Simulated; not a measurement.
# PBE0/6-31G(d) (spherical functions) run of C6H5F (fluorobenzene)

What is the vertical ionisation energy of C6H5F (fluorobenzene) at PBE0/6-31G* (spherical functions)? 

The results are computed with an electronic-structure code.

38 further runs of the same task are left out: 38 set aside as unsound or not needed. Runs told in other sessions of the task aren't counted.

## Step 1: Starting point

C6H5F: 12 atoms, total charge 0, spin state singlet. SMILES: `Fc1ccccc1`. The shape is that of a PBE0-D4/def2-TZVP optimisation.

Bond lengths: F1–C2 1.340 Å, C2–C3 1.381 Å, C3–C4 1.387 Å, C4–C5 1.387 Å, C5–C6 1.387 Å, C2–C7 1.381 Å, C6–C7 1.387 Å, C3–H8 1.083 Å, C4–H9 1.084 Å, C5–H10 1.083 Å, C6–H11 1.084 Å, C7–H12 1.083 Å. Some angles: F1–C2–C3 118.9°, F1–C2–C7 118.9°, C3–C2–C7 122.3°, C2–C3–C4 118.5°, C3–C4–C5 120.5°, C4–C5–C6 119.8°, C5–C6–C7 120.5°, C2–C7–C6 118.5°, C2–C3–H8 119.6°, C4–C3–H8 121.9°.

## Step 2: A single-point energy at PBE0/6-31G(d) (spherical functions)

Input file run.yaml:

```yaml
crystal:
  periodic: [false, false, false]
  atoms:
    - symbol: F
      position_ang: [0.373400, -2.651880, -0.049000]
    - symbol: C
      position_ang: [0.186660, -1.325620, -0.024490]
    - symbol: C
      position_ang: [-0.745470, -0.799820, 0.848530]
    - symbol: C
      position_ang: [-0.932320, 0.574350, 0.867240]
    - symbol: C
      position_ang: [-0.196600, 1.396240, 0.025800]
    - symbol: C
      position_ang: [0.733120, 0.840420, -0.841100]
    - symbol: C
      position_ang: [0.932970, -0.531670, -0.873120]
    - symbol: H
      position_ang: [-1.307140, -1.462390, 1.495210]
    - symbol: H
      position_ang: [-1.659890, 1.003340, 1.546360]
    - symbol: H
      position_ang: [-0.347620, 2.468730, 0.045610]
    - symbol: H
      position_ang: [1.310500, 1.477900, -1.500520]
    - symbol: H
      position_ang: [1.652380, -0.989580, -1.540520]
basis:
  gaussian: {orbitals: 6-31G_st_-spherical.json}
hamiltonian: {xc: pbe0}
accuracy: high
output: {orbitals: {seedname: orbitals}}
```

The basis set 6-31G* is read from a file made from the Basis Set Exchange's data (not shown).

Started as:

```console
dft run run.yaml --threads 1 --pin off --max-ram 3480MiB --events-out events.jsonl --progress --plain --runs-dir runs
```

Standard output:

```text
Warning: RAYON_NUM_THREADS=1 ignored (pool sized by the plan → 1); use --threads N
Functional definition: PBE0
  name "PBE0"
  parameter a = 0.25
  parameter kappa = 0.804
  parameter beta = 0.06672455060314922
  exchange = (1 - a)*pbe_x(kappa = kappa, mu = beta*pi^2/3) + a*exact_x
  correlation = pbe_c(beta = beta)
2657 factors; integrals over basis functions are off by at most 3.4e-9 eV
mean field evaluation 1: about -9004.6064 eV, gradient 4.4e1 eV
mean field evaluation 2: about -9004.3094 eV, gradient 4.6e1 eV
mean field evaluation 4: about -9009.5167 eV, gradient 2.8e0 eV
mean field evaluation 8: about -9009.8774 eV, gradient 5.3e-1 eV
mean field evaluation 16: about -9009.8779 eV, gradient 1.1e-4 eV
mean field -9009.87789461 eV, -331.1069055123 hartree, gradient 3.3e-8 eV, S^2 0.000000; 0 other end points of the search recorded, 0 dependent functions left out
reference -9009.87789629 eV, -331.1069055741 hartree; 25, 25 occupied and 83, 83 virtual orbitals, 2657 factors
Total energy: -9009.87789629 eV, -331.1069055741 hartree
```

Run time: 8.1 s. Hardware: 1 thread of Intel Xeon 6975P-C (Granite Rapids), shared host; peak memory 0.46 GiB.

## Step 3: The doublet cation at the same level

Input file in.yaml:

```yaml
crystal:
  periodic: [false, false, false]
  atoms:
    - {symbol: F, position_ang: [0.373400, -2.651880, -0.049000]}
    - {symbol: C, position_ang: [0.186660, -1.325620, -0.024490]}
    - {symbol: C, position_ang: [-0.745470, -0.799820, 0.848530]}
    - {symbol: C, position_ang: [-0.932320, 0.574350, 0.867240]}
    - {symbol: C, position_ang: [-0.196600, 1.396240, 0.025800]}
    - {symbol: C, position_ang: [0.733120, 0.840420, -0.841100]}
    - {symbol: C, position_ang: [0.932970, -0.531670, -0.873120]}
    - {symbol: H, position_ang: [-1.307140, -1.462390, 1.495210]}
    - {symbol: H, position_ang: [-1.659890, 1.003340, 1.546360]}
    - {symbol: H, position_ang: [-0.347620, 2.468730, 0.045610]}
    - {symbol: H, position_ang: [1.310500, 1.477900, -1.500520]}
    - {symbol: H, position_ang: [1.652380, -0.989580, -1.540520]}
basis:
  gaussian:
    orbitals: 6-31G_st_-spherical.json
total_charge: 1
magnetization:
  spin_polarized: true
  initial_magnetization: 1
hamiltonian:
  xc: pbe0
accuracy: high
output: {orbitals: {seedname: orbitals}}
```

The basis set 6-31G* is read from a file made from the Basis Set Exchange's data (not shown).

Started as:

```console
dft run in.yaml --threads 1 --pin off --max-ram 3480MiB --events-out events.jsonl --progress --plain --runs-dir runs
```

Standard output:

```text
Warning: RAYON_NUM_THREADS=1 ignored (pool sized by the plan → 1); use --threads N
Functional definition: PBE0
  name "PBE0"
  parameter a = 0.25
  parameter kappa = 0.804
  parameter beta = 0.06672455060314922
  exchange = (1 - a)*pbe_x(kappa = kappa, mu = beta*pi^2/3) + a*exact_x
  correlation = pbe_c(beta = beta)
2656 factors; integrals over basis functions are off by at most 3.5e-9 eV
mean field evaluation 1: about -8994.1771 eV, gradient 3.7e1 eV
mean field evaluation 2: about -8995.6541 eV, gradient 3.3e1 eV
mean field evaluation 4: about -9000.4796 eV, gradient 2.6e0 eV
mean field evaluation 8: about -9000.8643 eV, gradient 2.6e-1 eV
mean field evaluation 16: about -9000.8649 eV, gradient 2.5e-3 eV
mean field evaluation 32: about -9000.8649 eV, gradient 3.4e-6 eV
mean field -9000.86494970 eV, -330.7756858959 hartree, gradient 7.7e-8 eV, S^2 0.764315; 2 other end points of the search recorded, 0 dependent functions left out
reference -9000.86495154 eV, -330.7756859638 hartree; 25, 24 occupied and 83, 84 virtual orbitals, 2656 factors
Total energy: -9000.86495154 eV, -330.7756859638 hartree
```

It took 22 s on 1 thread of Intel Xeon 6975P-C (Granite Rapids), shared host; peak memory 0.63 GiB.

## Step 4: What came out

Level: PBE0/6-31G* (spherical functions).

| quantity | value |
| --- | --- |
| singlet C6H5F: total energy | -331.10691 Eh |
| singlet C6H5F: HOMO energy | -6.91 eV |
| singlet C6H5F: LUMO energy | -0.05 eV |
| singlet C6H5F: HOMO–LUMO gap | 6.87 eV |
| doublet cation: total energy | -330.77569 Eh |
| doublet cation: HOMO energy (highest over α and β) | -13.46 eV |
| doublet cation: LUMO energy (lowest over α and β) | -11.10 eV |
| doublet cation: ⟨S²⟩ | 0.764 |
| vertical ionisation energy (to the doublet cation) | 9.013 eV |

**Reading.** The vertical ionisation energy comes to 9.01 eV (870 kJ/mol). −ε(HOMO) before ionisation, 6.91 eV, is 2.10 eV below this ionisation energy.
